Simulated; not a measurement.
# Monolayer Cr2CS2 (M2XT2-fcc type, a generated structure): simulated STM

The task: relax monolayer Cr2CS2 (M2XT2-fcc type, a generated structure) and compute the vacuum tail of its states by energy, as an STM tip samples it.

Computed with an electronic-structure code (DFT PBE+D3(BJ), scalar-relativistic, plane waves, PAW, unless a step's input says otherwise).

## Step 1: The structure to begin with

Symmetry: P-3m1, No. 164, trigonal system. Conventional cell: a = 2.856 Å, b = 2.856 Å, c = 22.592 Å, α = 90.00°, β = 90.00°, γ = 120.00°. Cr (site symmetry 3m) is surrounded by 3 C at 2.01 Å and 3 S at 2.33 Å. Around C (site symmetry -3m) lie 6 Cr at 2.01 Å. Around S (site symmetry 3m) lie 3 Cr at 2.33 Å.

Coordinates:

```
Cr C S
1.0
     2.85562    0.00000    0.00000
    -1.42781    2.47304    0.00000
     0.00000    0.00000   22.59243
Cr C S
2 1 2
Direct
  0.33333 0.66667 0.55097
  0.66667 0.33333 0.44903
  0.00000 0.00000 0.50000
  0.66667 0.33333 0.62377
  0.33333 0.66667 0.37623
```

Free-standing sheet.

## Step 2: Relaxing the sheet and its cell in the plane

input.yaml

```yaml
crystal:
  lattice:
    - [2.85562, 0.0, 0.0]
    - [-1.42781, 2.47303946, 0.0]
    - [0.0, 0.0, 22.5924334064]
  atoms:
    - { symbol: Cr, position: [0.33333333, 0.66666667, 0.5509680138], spin: 3.0 }
    - { symbol: Cr, position: [0.66666667, 0.33333333, 0.4490319862], spin: 3.0 }
    - { symbol: C, position: [0.0, 0.0, 0.5] }
    - { symbol: S, position: [0.66666667, 0.33333333, 0.6237678409] }
    - { symbol: S, position: [0.33333333, 0.66666667, 0.3762321591] }
basis:
  ecutwfc: 420.0
  fft_grid_basis: typed
kpoints:
  mp_grid: { grid: [15, 15, 1] }
hamiltonian:
  xc: pbe
  dispersion: d3bj
  pseudopotentials: { kind: paw }
scf:
  occupations: { method: gaussian, width: 0.05 }
output:
  forces: true
  eigenvalues: true
  populations: true
  stress: true
efield:
  axis: 3
  dipole_correction: true
  ramp_width: 0.04
magnetization:
  spin_polarized: true
relax:
  adjacent_minimum: "off"
  f_tol: 0.02
  max_steps: 60
  cell: { fix: [c, alpha, beta], stress_tol: 0.05 }
```

The run is started by

```console
> dft run input.yaml --threads 1 --pin off --max-ram 2211MiB --backend cpu --events-out ev --progress --plain --runs-dir out
```

The log of the run:

```text
Warning: RAYON_NUM_THREADS=1 ignored (pool sized by the plan → 1); use --threads N
Engine: dft, aarch64-unknown-linux-gnu
Pseudopotentials: kind: paw
Pseudopotential: Cr, paw, valence charge 14, recommended cutoff 420 eV (normal), Cr.paw
Pseudopotential: C, paw, valence charge 4, recommended cutoff 420 eV (normal), C.paw
Pseudopotential: S, paw, valence charge 6, recommended cutoff 420 eV (normal), S.paw
Functional definition: PBE
  parameter kappa = 0.804
  parameter beta = 0.06672455060314922
  exchange = pbe_x(kappa = kappa, mu = beta*pi^2/3)
  correlation = pbe_c(beta = beta)
Crystal: 5 atoms, lattice volume = 159.549 Å³
Basis set: ecut = 420 eV, 3147 PW (Γ), exchange–correlation on 40×40×320 points (8 copies of the dense FFT grid, shifted against one another)
Bands: 30, of which v1, the nominal top of the filled ones, is band 22 counted from 1 (21 counted from 0)
Symmetry: 6 space group operations
k-points: 27 of 225 (time reversal used)
Non-local potential: Cr, projectors of the file, l = 0: 3, l = 1: 2, l = 2: 3, l = 3: 1
Non-local potential: C, projectors of the file, l = 0: 2, l = 1: 2, l = 2: 1
Non-local potential: S, projectors of the file, l = 0: 2, l = 1: 2, l = 2: 2
PAW form: soft (Blöchl's): semilocal exchange-correlation on the pseudo side does not see the compensation charge
PAW one-centre angular grid: Cr, 590 points (default); XC on 64 Gauss nodes
PAW one-centre angular grid: C, 110 points (default); XC on 64 Gauss nodes
PAW one-centre angular grid: S, 110 points (default); XC on 64 Gauss nodes
Initial density: superposition of atomic densities (neutral atoms: chi_scale 0, normalization atom)
Starting moments: Σ|m| = 6 μB on 2 of 5 sites
Initial wavefunctions: pseudopotential atomic-orbital guess
Functional: x = pbe(κ = 0.804, μ = 0.2195149727645171), c = pbe(β = 0.06672455060314922)
SCF iter   1: F=—  HF=-8819.474978 eV  |F-HF|=—  |Δ(HF+E_count)|=         —  Δρ=8.91e-2 (↑8.91e-2 ↓4.77e-2)  dr2=2.94e1  dr2_m=1.83e0  M=2.903 μB ∫|m|=4.037 μB  β_m=0.58  ethr=3.10e-3  p=-0.000 e·Å  D=-1.93e-15 V/Å  ΔV_dip=0.00 eV  dr2_dipole=2.37e-8  V_vac-E_F(+/−)=6.59/6.59 eV  ⟨swp⟩=11.9  Hψ=10654  notcnv=0
Mixer restart at iter 1: flushing history
efield: sawtooth ramp at fractional position 0.9800 (placed from the atoms, in the widest stretch of the axis that holds none; the zero of the levels goes with the place), width 0.0400; the density the first Hamiltonian is built on has a dipole p = -0.000 e·Å; the dipole correction subtracts the counter field D = -1.93e-15 V/Å, which shifts the + side's vacuum level by +0.00 eV against the − side's; the planar-averaged density in the ramp window peaks in size at 6.1e-6 e/Å³
preconditioner: auto → LDOS  [metal: Δε(μ)=0.008 eV  Ē_g=9.188 eV  σ=0.050 eV  W_gap=0.09  n_scr=14 (ndim 8)  ℏωp=15.6 eV  f_vac=0.596  D(μ)=5.01/eV (n_scr^D=16)]
spin=Collinear: LDOS preconditioning applied to the charge; magnetization (m = ρ↑ − ρ↓) channel mixes plain (no charge-response kernel on spin).
SCF iter   2: F=—  HF=-8815.250689 eV  |F-HF|=—  |Δ(HF+E_count)|=    4.22e0  Δρ=4.73e-2 (↑4.73e-2 ↓3.56e-2)  dr2=1.33e1  dr2_m=2.60e-1  M=2.785 μB ∫|m|=4.030 μB  β_m=0.35  ethr=3.10e-3  p=0.000 e·Å  D=1.51e-6 V/Å  ΔV_dip=-0.00 eV  dr2_dipole=2.55e-9  V_vac-E_F(+/−)=6.06/6.06 eV  ⟨swp⟩=3.2  Hψ=3884  notcnv=0  defer=105  κ⁻¹=1.0e0(r=1)
SCF iter   3: F=—  HF=-8812.832294 eV  |F-HF|=—  |Δ(HF+E_count)|=    2.42e0  Δρ=1.45e-2 (↑1.45e-2 ↓1.18e-2)  dr2=9.11e-1  dr2_m=8.09e-2  M=2.251 μB ∫|m|=3.683 μB  β_m=1.00  ethr=3.10e-3  p=-0.000 e·Å  D=-3.03e-6 V/Å  ΔV_dip=0.00 eV  dr2_dipole=1.57e-10  V_vac-E_F(+/−)=5.33/5.33 eV  ⟨swp⟩=3.2  Hψ=3873  notcnv=0  defer=105  κ⁻¹=1.8e-2(r=2)
SCF iter   4: F=—  HF=-8812.944207 eV  |F-HF|=—  |Δ(HF+E_count)|=   1.12e-1  Δρ=4.81e-3 (↑4.81e-3 ↓4.52e-3)  dr2=1.16e-1  dr2_m=4.42e-3  M=2.124 μB ∫|m|=3.267 μB  β_m=1.00  ethr=2.07e-3  p=0.000 e·Å  D=1.17e-6 V/Å  ΔV_dip=-0.00 eV  dr2_dipole=3.23e-10  V_vac-E_F(+/−)=5.11/5.11 eV  ⟨swp⟩=2.4  Hψ=2965  notcnv=0  defer=109  κ⁻¹=3.0e-3(r=3)
SCF iter   5: F=—  HF=-8813.265350 eV  |F-HF|=—  |Δ(HF+E_count)|=         —  Δρ=1.50e-2 (↑1.50e-2 ↓1.39e-2)  dr2=8.41e-3  dr2_m=3.01e-1  M=1.626 μB ∫|m|=2.137 μB  β_m=1.00  ethr=2.65e-4  p=-0.000 e·Å  D=-4.43e-7 V/Å  ΔV_dip=0.00 eV  dr2_dipole=6.44e-10  V_vac-E_F(+/−)=4.98/4.98 eV  ⟨swp⟩=2.6  Hψ=2877  notcnv=0  defer=109  κ⁻¹=3.0e-3(r=3)
SCF iter   6: F=—  HF=-8813.255553 eV  |F-HF|=—  |Δ(HF+E_count)|=   9.80e-3  Δρ=8.77e-3 (↑5.69e-3 ↓8.77e-3)  dr2=2.08e-2  dr2_m=7.23e-2  M=1.516 μB ∫|m|=1.786 μB  β_m=1.00  ethr=1.91e-5  p=-0.000 e·Å  D=-1.15e-5 V/Å  ΔV_dip=0.00 eV  dr2_dipole=1.17e-8  V_vac-E_F(+/−)=4.99/4.99 eV  ⟨swp⟩=2.9  Hψ=3693  notcnv=0  defer=109  κ⁻¹=1.3e-3(r=4)
SCF iter   7: F=—  HF=-8813.183136 eV  |F-HF|=—  |Δ(HF+E_count)|=   7.24e-2  Δρ=2.83e-3 (↑2.07e-3 ↓2.83e-3)  dr2=4.92e-3  dr2_m=8.06e-3  M=1.231 μB ∫|m|=1.322 μB  β_m=1.00  ethr=1.91e-5  p=-0.000 e·Å  D=-1.37e-5 V/Å  ΔV_dip=0.00 eV  dr2_dipole=1.57e-8  V_vac-E_F(+/−)=5.02/5.02 eV  ⟨swp⟩=3.6  Hψ=4150  notcnv=0  defer=109  κ⁻¹=9.6e-5(r=5)
SCF iter   8: F=—  HF=-8813.161814 eV  |F-HF|=—  |Δ(HF+E_count)|=   2.13e-2  Δρ=1.77e-3 (↑1.77e-3 ↓9.69e-4)  dr2=2.25e-3  dr2_m=2.49e-3  M=1.194 μB ∫|m|=1.397 μB  β_m=1.00  ethr=1.12e-5  p=-0.000 e·Å  D=-7.55e-6 V/Å  ΔV_dip=0.00 eV  dr2_dipole=5.55e-9  V_vac-E_F(+/−)=4.99/4.99 eV  ⟨swp⟩=2.3  Hψ=3015  notcnv=0  defer=109  κ⁻¹=8.2e-5(r=6)
SCF iter   9: F=—  HF=-8813.169103 eV  |F-HF|=—  |Δ(HF+E_count)|=   7.29e-3  Δρ=2.29e-3 (↑2.29e-3 ↓1.92e-3)  dr2=5.37e-4  dr2_m=6.45e-3  M=1.367 μB ∫|m|=1.667 μB  β_m=1.00  ethr=5.12e-6  p=-0.000 e·Å  D=-2.77e-6 V/Å  ΔV_dip=0.00 eV  dr2_dipole=6.38e-10  V_vac-E_F(+/−)=4.96/4.96 eV  ⟨swp⟩=2.1  Hψ=2835  notcnv=0  defer=134  κ⁻¹=4.9e-6(r=7)
SCF iter  10: F=—  HF=-8813.172268 eV  |F-HF|=—  |Δ(HF+E_count)|=   3.16e-3  Δρ=1.24e-3 (↑1.24e-3 ↓9.22e-4)  dr2=4.48e-4  dr2_m=1.68e-3  M=1.426 μB ∫|m|=1.734 μB  β_m=1.00  ethr=1.22e-6  p=-0.000 e·Å  D=-2.35e-6 V/Å  ΔV_dip=0.00 eV  dr2_dipole=7.55e-10  V_vac-E_F(+/−)=4.95/4.95 eV  ⟨swp⟩=3.1  Hψ=3257  notcnv=0  defer=134  κ⁻¹=1.2e-6(r=8)
SCF iter  11: F=—  HF=-8813.175258 eV  |F-HF|=—  |Δ(HF+E_count)|=   2.99e-3  Δρ=6.49e-4 (↑6.49e-4 ↓5.39e-4)  dr2=5.56e-5  dr2_m=5.07e-4  M=1.523 μB ∫|m|=1.893 μB  β_m=1.00  ethr=1.02e-6  p=0.000 e·Å  D=3.95e-7 V/Å  ΔV_dip=-0.00 eV  dr2_dipole=1.83e-10  V_vac-E_F(+/−)=4.92/4.92 eV  ⟨swp⟩=2.2  Hψ=2853  notcnv=0  defer=134  κ⁻¹=4.6e-7(r=8)
SCF iter  12: F=—  HF=-8813.175423 eV  |F-HF|=—  |Δ(HF+E_count)|=   1.65e-4  Δρ=9.91e-5 (↑9.91e-5 ↓7.51e-5)  dr2=5.52e-6  dr2_m=6.56e-6  M=1.545 μB ∫|m|=1.934 μB  β_m=1.00  ethr=1.26e-7  p=0.000 e·Å  D=6.95e-7 V/Å  ΔV_dip=-0.00 eV  dr2_dipole=1.58e-10  V_vac-E_F(+/−)=4.91/4.91 eV  ⟨swp⟩=3.1  Hψ=3487  notcnv=0  defer=134  κ⁻¹=8.9e-6(r=8)
SCF iter  13: F=—  HF=-8813.175409 eV  |F-HF|=—  |Δ(HF+E_count)|=   1.36e-5  Δρ=8.97e-5 (↑8.97e-5 ↓7.44e-5)  dr2=2.24e-6  dr2_m=8.24e-6  M=1.543 μB ∫|m|=1.928 μB  β_m=1.00  ethr=1.25e-8  p=0.000 e·Å  D=2.11e-7 V/Å  ΔV_dip=-0.00 eV  dr2_dipole=2.53e-11  V_vac-E_F(+/−)=4.91/4.91 eV  ⟨swp⟩=2.1  Hψ=2797  notcnv=0  defer=134  κ⁻¹=3.5e-6(r=8)
SCF iter  14: F=—  HF=-8813.175379 eV  |F-HF|=—  |Δ(HF+E_count)|=   2.98e-5  Δρ=6.87e-5 (↑6.87e-5 ↓6.25e-5)  dr2=3.77e-7  dr2_m=6.07e-6  M=1.543 μB ∫|m|=1.926 μB  β_m=1.00  ethr=5.09e-9  p=-0.000 e·Å  D=-1.06e-7 V/Å  ΔV_dip=0.00 eV  dr2_dipole=1.70e-14  V_vac-E_F(+/−)=4.91/4.91 eV  ⟨swp⟩=3.1  Hψ=3215  notcnv=0  defer=134  κ⁻¹=5.5e-6(r=8)
SCF iter  15: F=—  HF=-8813.175386 eV  |F-HF|=—  |Δ(HF+E_count)|=   6.23e-6  Δρ=2.56e-5 (↑2.56e-5 ↓2.28e-5)  dr2=9.85e-8  dr2_m=8.13e-7  M=1.540 μB ∫|m|=1.921 μB  β_m=1.00  ethr=8.58e-10  p=-0.000 e·Å  D=-1.45e-7 V/Å  ΔV_dip=0.00 eV  dr2_dipole=1.43e-11  V_vac-E_F(+/−)=4.91/4.91 eV  ⟨swp⟩=3.0  Hψ=3395  notcnv=0  defer=134  κ⁻¹=3.1e-6(r=8)
SCF iter  16: F=—  HF=-8813.175386 eV  |F-HF|=—  |Δ(HF+E_count)|=   9.04e-7  Δρ=5.11e-6 (↑4.29e-6 ↓5.11e-6)  dr2=1.59e-8  dr2_m=2.23e-8  M=1.539 μB ∫|m|=1.919 μB  β_m=1.00  ethr=2.24e-10  p=-0.000 e·Å  D=-6.87e-8 V/Å  ΔV_dip=0.00 eV  dr2_dipole=2.86e-12  V_vac-E_F(+/−)=4.91/4.91 eV  ⟨swp⟩=3.0  Hψ=3188  notcnv=0  defer=134  κ⁻¹=3.0e-6(r=8)
SCF iter  17: F=—  HF=-8813.175387 eV  |F-HF|=—  |Δ(HF+E_count)|=   1.57e-7  Δρ=2.77e-6 (↑2.77e-6 ↓2.34e-6)  dr2=2.05e-9  dr2_m=8.82e-9  M=1.540 μB ∫|m|=1.920 μB  β_m=1.00  ethr=3.62e-11  p=0.000 e·Å  D=5.62e-8 V/Å  ΔV_dip=-0.00 eV  dr2_dipole=2.43e-13  V_vac-E_F(+/−)=4.91/4.91 eV  ⟨swp⟩=2.8  Hψ=3119  notcnv=0  defer=134  κ⁻¹=6.5e-7(r=8)
SCF iter  18: F=—  HF=-8813.175387 eV  |F-HF|=—  |Δ(HF+E_count)|=   4.72e-8  Δρ=8.05e-6 (↑8.05e-6 ↓6.19e-6)  dr2=1.05e-8  dr2_m=7.38e-8  M=1.540 μB ∫|m|=1.920 μB  β_m=1.00  ethr=4.66e-12  p=0.000 e·Å  D=5.86e-8 V/Å  ΔV_dip=-0.00 eV  dr2_dipole=1.74e-11  V_vac-E_F(+/−)=4.91/4.91 eV  ⟨swp⟩=10.2  Hψ=8479  notcnv=0  κ⁻¹=7.1e-7(r=8)
SCF iter  19: F=—  HF=-8813.175387 eV  |F-HF|=—  |Δ(HF+E_count)|=   4.24e-8  Δρ=5.87e-7 (↑4.42e-7 ↓5.87e-7)  dr2=3.70e-10  dr2_m=2.95e-10  M=1.540 μB ∫|m|=1.920 μB  β_m=1.00  ethr=4.66e-12  p=0.000 e·Å  D=4.09e-8 V/Å  ΔV_dip=-0.00 eV  dr2_dipole=4.87e-14  V_vac-E_F(+/−)=4.91/4.91 eV  ⟨swp⟩=4.0  Hψ=4621  notcnv=0  κ⁻¹=2.0e-7(r=8)
SCF iter  20: F=-8813.175387 eV  HF=-8813.175387 eV  |F-HF|=3.60e-9  |Δ(HF+E_count)|=   2.31e-9  Δρ=1.05e-6 (↑1.05e-6 ↓6.96e-7)  dr2=6.05e-10  dr2_m=1.06e-9  M=1.540 μB ∫|m|=1.920 μB  ethr=1.00e-12  p=0.000 e·Å  D=2.60e-8 V/Å  ΔV_dip=-0.00 eV  dr2_dipole=1.73e-12  V_vac-E_F(+/−)=4.91/4.91 eV  ⟨swp⟩=1.4  Hψ=4788  notcnv=0
SCF 1 converged in 20 iterations: F = -8813.175387 eV  dr2 = 6.05e-10
relax step   1: F+E_penalty+E_count = -8813.17538659 eV  Δ(F+E_penalty+E_count) = +0.000e0 eV  max|allowed force component| = 6.471e-1 eV/Å  Δτ_max = 0.0000 Å  P = +0.811 GPa  Ω = 159.549 Å³  fix = [c, alpha, beta]  reactions: c -3.926 GPa  (20 SCF iters, dr2 threshold 1.00e-7 eV, accepted)
[... from here on, the SCF cycles and remarks between the steps are left out ...]
relax step   2: F+E_penalty+E_count = -8813.46852276 eV  Δ(F+E_penalty+E_count) = -2.931e-1 eV  max|allowed force component| = 1.445e-1 eV/Å  Δτ_max = 0.1555 Å  P = +0.683 GPa  Ω = 170.793 Å³  energy of the carried Pulay correction = -3.648e-3 eV  fix = [c, alpha, beta]  reactions: c -0.804 GPa  (15 SCF iters, dr2 threshold 5.00e-7 eV, accepted)
relax step   3: F+E_penalty+E_count = -8813.50749245 eV  Δ(F+E_penalty+E_count) = -3.897e-2 eV  max|allowed force component| = 8.738e-2 eV/Å  Δτ_max = 0.0746 Å  P = +0.084 GPa  Ω = 177.556 Å³  energy of the carried Pulay correction = -5.725e-3 eV  fix = [c, alpha, beta]  reactions: c +0.166 GPa  (14 SCF iters, dr2 threshold 5.00e-7 eV, accepted)
relax step   4: F+E_penalty+E_count = -8813.50806516 eV  Δ(F+E_penalty+E_count) = -5.727e-4 eV  max|allowed force component| = 3.832e-2 eV/Å  Δτ_max = 0.0056 Å  P = +0.016 GPa  Ω = 177.359 Å³  energy of the carried Pulay correction = -5.666e-3 eV  fix = [c, alpha, beta]  reactions: c -0.013 GPa  (11 SCF iters, dr2 threshold 4.77e-7 eV, accepted)
relax step   5: F+E_penalty+E_count = -8813.50811934 eV  Δ(F+E_penalty+E_count) = -5.418e-5 eV  max|allowed force component| = 8.232e-4 eV/Å  Δτ_max = 0.0015 Å  P = -0.021 GPa  Ω = 177.439 Å³  energy of the carried Pulay correction = -5.690e-3 eV  fix = [c, alpha, beta]  reactions: c -0.058 GPa  (12 SCF iters, dr2 threshold 9.18e-8 eV, accepted)
relax step   6: F+E_penalty+E_count = -8813.52039064 eV  Δ(F+E_penalty+E_count) = -1.227e-2 eV  max|allowed force component| = 3.767e-3 eV/Å  Δτ_max = 0.0000 Å  P = +0.087 GPa  Ω = 177.439 Å³  fix = [c, alpha, beta]  reactions: c -0.016 GPa  stress off target by 1.39e-1 GPa on what of the cell is left free  SCF on the basis re-selected at this cell (its energy is not comparable with the rows above)  (19 SCF iters)
relax step   7: F+E_penalty+E_count = -8813.52046539 eV  Δ(F+E_penalty+E_count) = -7.475e-5 eV  max|allowed force component| = 3.429e-3 eV/Å  Δτ_max = 0.0036 Å  P = -0.010 GPa  Ω = 177.986 Å³  energy of the carried Pulay correction = -1.701e-4 eV  fix = [c, alpha, beta]  reactions: c -0.016 GPa  (12 SCF iters, dr2 threshold 4.80e-8 eV, accepted)
relax step   8: F+E_penalty+E_count = -8813.52063887 eV  Δ(F+E_penalty+E_count) = -1.735e-4 eV  max|allowed force component| = 3.473e-3 eV/Å  Δτ_max = 0.0000 Å  P = -0.011 GPa  Ω = 177.986 Å³  fix = [c, alpha, beta]  reactions: c -0.018 GPa  stress off target by 7.18e-3 GPa on what of the cell is left free  SCF on the basis re-selected at this cell (its energy is not comparable with the rows above)  (16 SCF iters)
basis re-selected at this cell: Δ(F+E_penalty+E_count) = -1.735e-4 eV, ΔP = -0.001 GPa vs the last step (what re-selecting the basis moved, of the pressure what is left beyond the Pulay correction that the steps carried, after the strain that the cell walked since its last selection, with what the two solves' SCF thresholds leave and, on support functions, any second-order correction that the steps lacked; it is no measure of the basis error at this ecutwfc). This SCF's stress stands 7.18e-3 GPa from its target on what of the cell is left free (relax.cell.stress_tol is 5.00e-2 GPa) and its largest allowed force component is 3.47e-3 eV/Å (relax.f_tol is 2.00e-2 eV/Å): within both
an SCF from antiferromagnetic starting moments (-3.00, 3.00, 0.00, 0.00, 0.00 Bohr magnetons, atom by atom) was not made, so that it is not known whether that order lies lower: the deck asks for what bars it, or types moments that do (magnetization.spin_polarized, in the input reference, names some of the keys), or the run goes by scf.lower_state_search: light, the default, which as a rule tries one only behind a close that has lost an order of both signs, or on which an open d or half-filled 4f shell of a PAW file has lost a moment that was set nearer to Hund's than to what is left; or, under a Hubbard U, one that names an f shell that the input leaves bare beside given moments, or a larger moment for a shell of low spin that is given one. standard, with a start from the atoms, tries one behind each close (in a relaxation, ahead of its steps or at their end). To set out from that order, type those moments (crystal.atoms[].spin; where shells were raised to Hund's moment, beside crystal.symmetry.detect: false) under scf.lower_state_search: light. The bands of the close that named these starting moments, or of the one ahead of a search that led to it (under cold or Methfessel-Paxton smearing those of the Gaussian ahead of it) read a cost of +132.91 meV for the turn to them, carried on from a small turn (+132.91 by the pairs of d shells alone)
SCF converged after 16 iterations
Stability not checked: this state was not tested for a lower state beside it, because the mixer in use, unlike msr1, does not test its closes by its own steps (another_mixer; see scf.mixing.algorithm and scf.lower_state_search)
Magnetization: 1.9674 μB (22.9837 up, 21.0163 down)
Absolute magnetization: 2.4449 μB (∫|ρ↑−ρ↓|, with the PAW one-centre terms)
Spin contamination: 0.0597 ħ² per cell (⟨S²⟩ above its minimum at these occupations)
Per-site moments (μB) at R_I (Å): [(0.9419319171887616, 0.8355435716081565), (0.9419146198155748, 0.8355409828245272), (-0.09104686187417363, 0.8355409828245272), (-0.05179896332944963, 0.9572438193511398), (-0.05179721474857886, 0.9572388755487087)]
Free energy (F): -8813.520639 eV
Harris-Foulkes:  -8813.520639 eV  (|F-HF|=5.68e-10)
Internal energy: -8813.519349 eV  (E = F + TS)
E sigma→0 (E₀):  -8813.519994 eV
Entropy (-TS):   -0.001290 eV (-0.258 meV/atom)
Fermi energy:    1.011908 eV
Dipole field:    D = -0.000001 V/Å  (p = -0.000001 e·Å, saw-weighted, corrected)
Work function:   Φ+ = 5.3866 eV   Φ− = 5.3865 eV
Levels:          The Fermi level and band energies are counted from a zero that moves with the ramp; work functions are not
--- Per-component energies (eV) ---
  E_band       = -914.848413
  E_kinetic    = 990.920443
  E_local      = -50288.172136  (includes V_loc(G=0)·N_el)
  E_nonlocal   = 241.293695
  E_hartree    = 24613.969711
  E_xc         = -523.452131
  E_vxc        = -593.361425  (∫ρ·V_xc dr)
  E_paw        = -3688.815643  (= ΣΔE_a)
  E_vpaw       = -493.469886  (= ΣTr[D̂ρ^β])
  E_aug_tail   = 0.000768  (compensation charges beyond the density's cutoff)
  E_efield     = 0.000000  (sawtooth field / dipole correction)
  E_vefield    = -0.000000  (∫n·V_field dr)
  E_ewald      = 19842.235551
  E_disp       = -1.499607  (pairwise vdW)
  E_smearing   = -0.001290  (= −TS)
  E_closure    = 0.000000  (closes the sum)
  Σ components = -8813.520639   (vs F -8813.520639, Δ=0.00e0)
--- Forces (eV/Å), atoms counted from 1 ---
  atom   1  Cr     0.00000000     0.00000000    -0.00334860
  atom   2  Cr    -0.00000000    -0.00000000     0.00347339
  atom   3  C      0.00000000    -0.00000000     0.00013257
  atom   4  S      0.00000000     0.00000000    -0.00133492
  atom   5  S     -0.00000000    -0.00000000     0.00107872
  max |Σ_I F_I| component: 1.16e-6 eV/Å
--- Stress (GPa, compression-positive) ---
       -0.007178       0.000000      -0.000000
        0.000000      -0.007178       0.000000
       -0.000000       0.000000      -0.017631
  P = ⅓ Tr σ = -0.0107 GPa (-0.107 kbar)
--- Band table (eV; the first three rows and the last of 54) ---
  k-point 0 ↑: bands = ["-71.6330", "-71.5848", "-43.0852", "-42.9423", "-42.9423", "-42.8948", "-42.8948", "-42.8457", "-14.0608", "-13.6005", "-11.1341", "-5.9329", "-3.6556", "-3.6556", "-2.8052", "-1.2823", "-1.1934", "-1.1934", "-0.6703", "-0.6703", "-0.2522", "0.7190", "0.7190", "2.0492", "2.0492", "2.8645", "3.3350", "3.3350", "5.8345", "5.9736"]
[... 3 lines left out ...]
--- Relaxed structure (6 steps of the walk, 6 accepted, 2 SCFs on fresh bases) ---
  F+E_penalty+E_count = -8813.52063887 eV   max|allowed force component| = 3.473e-3 eV/Å   (the final SCF, on the basis selected at the relaxed cell)
  cell:  # Å, volume = 177.9863 Å³
    - [3.0161048720140164, 0.0, 4.341007403223169e-127]
    - [-1.5080524360070082, 2.6120234396421513, 8.851905244873343e-129]
    - [3.4344177707292284e-126, 2.0637285382404747e-126, 22.5924334064]
  atoms:
    - { symbol: Cr, position: [0.3333333333333333, 0.6666666666666666, 0.5457980072116484] }
    - { symbol: Cr, position: [0.6666666666666666, 0.3333333333333333, 0.4542017805253114] }
    - { symbol: C, position: [3.188864093980771e-31, 6.377818112622189e-31, 0.49999962196631065] }
    - { symbol: S, position: [0.6666666666666666, 0.3333333333333333, 0.6136923844960167] }
    - { symbol: S, position: [0.3333333333333333, 0.6666666666666666, 0.3863082058007134] }
--- Löwdin populations: 5 sites ---
  site symbol       q [e]    m [muB]
     0     Cr     13.4527     1.1149
     1     Cr     13.4527     1.1149
     2      C      4.6810    -0.1378
     3      S      6.0804    -0.0649
     4      S      6.0804    -0.0649
  spilling = 0.005744 (of n_electrons = 44.000000)
```

It took 6.1 min on 1 thread of Arm Neoverse V2, shared host; peak memory 0.56 GiB.

The steps of the relaxation:

| step | E - E(step 1) (eV/cell) | largest force component (eV/Å) |
| --- | --- | --- |
| 1 | 0.0000 | 0.6471 |
| 2 | -0.2931 | 0.1445 |
| 3 | -0.3321 | 0.0874 |
| 4 | -0.3327 | 0.0383 |
| 5 | -0.3327 | 0.0008 |
| 6 | -0.3450 | 0.0038 |
| 7 | -0.3451 | 0.0034 |
| 8 | -0.3453 | 0.0035 |

Step 1 is the start. Steps 6, 8 each repeat the geometry before them on a plane-wave basis chosen anew, so the energy can jump there without any move.

|  | before | after | change |
| --- | --- | --- | --- |
| a (Å) | 2.856 | 3.016 | +5.6 % |
| b (Å) | 2.856 | 3.016 | +5.6 % |
| γ (°) | 120.00 | 120.00 | -0.0 % |
| thickness between outer atoms (Å) | 5.592 | 5.137 | -8.1 % |

A dipole layer in the vacuum cancels the field that periodic copies would set up if the slab's two faces differ.

From the log: work function 5.39 eV.

## Step 3: The cell for the images

Clean surface before relaxation. Layers, bottom to top:

```tsv
plane	atoms per cell	height over the lowest (Å)
1	S	0.00
2	Cr	1.53
3	C	2.57
4	Cr	3.60
5	S	5.14
```

(Continued in part 2 of 3.)
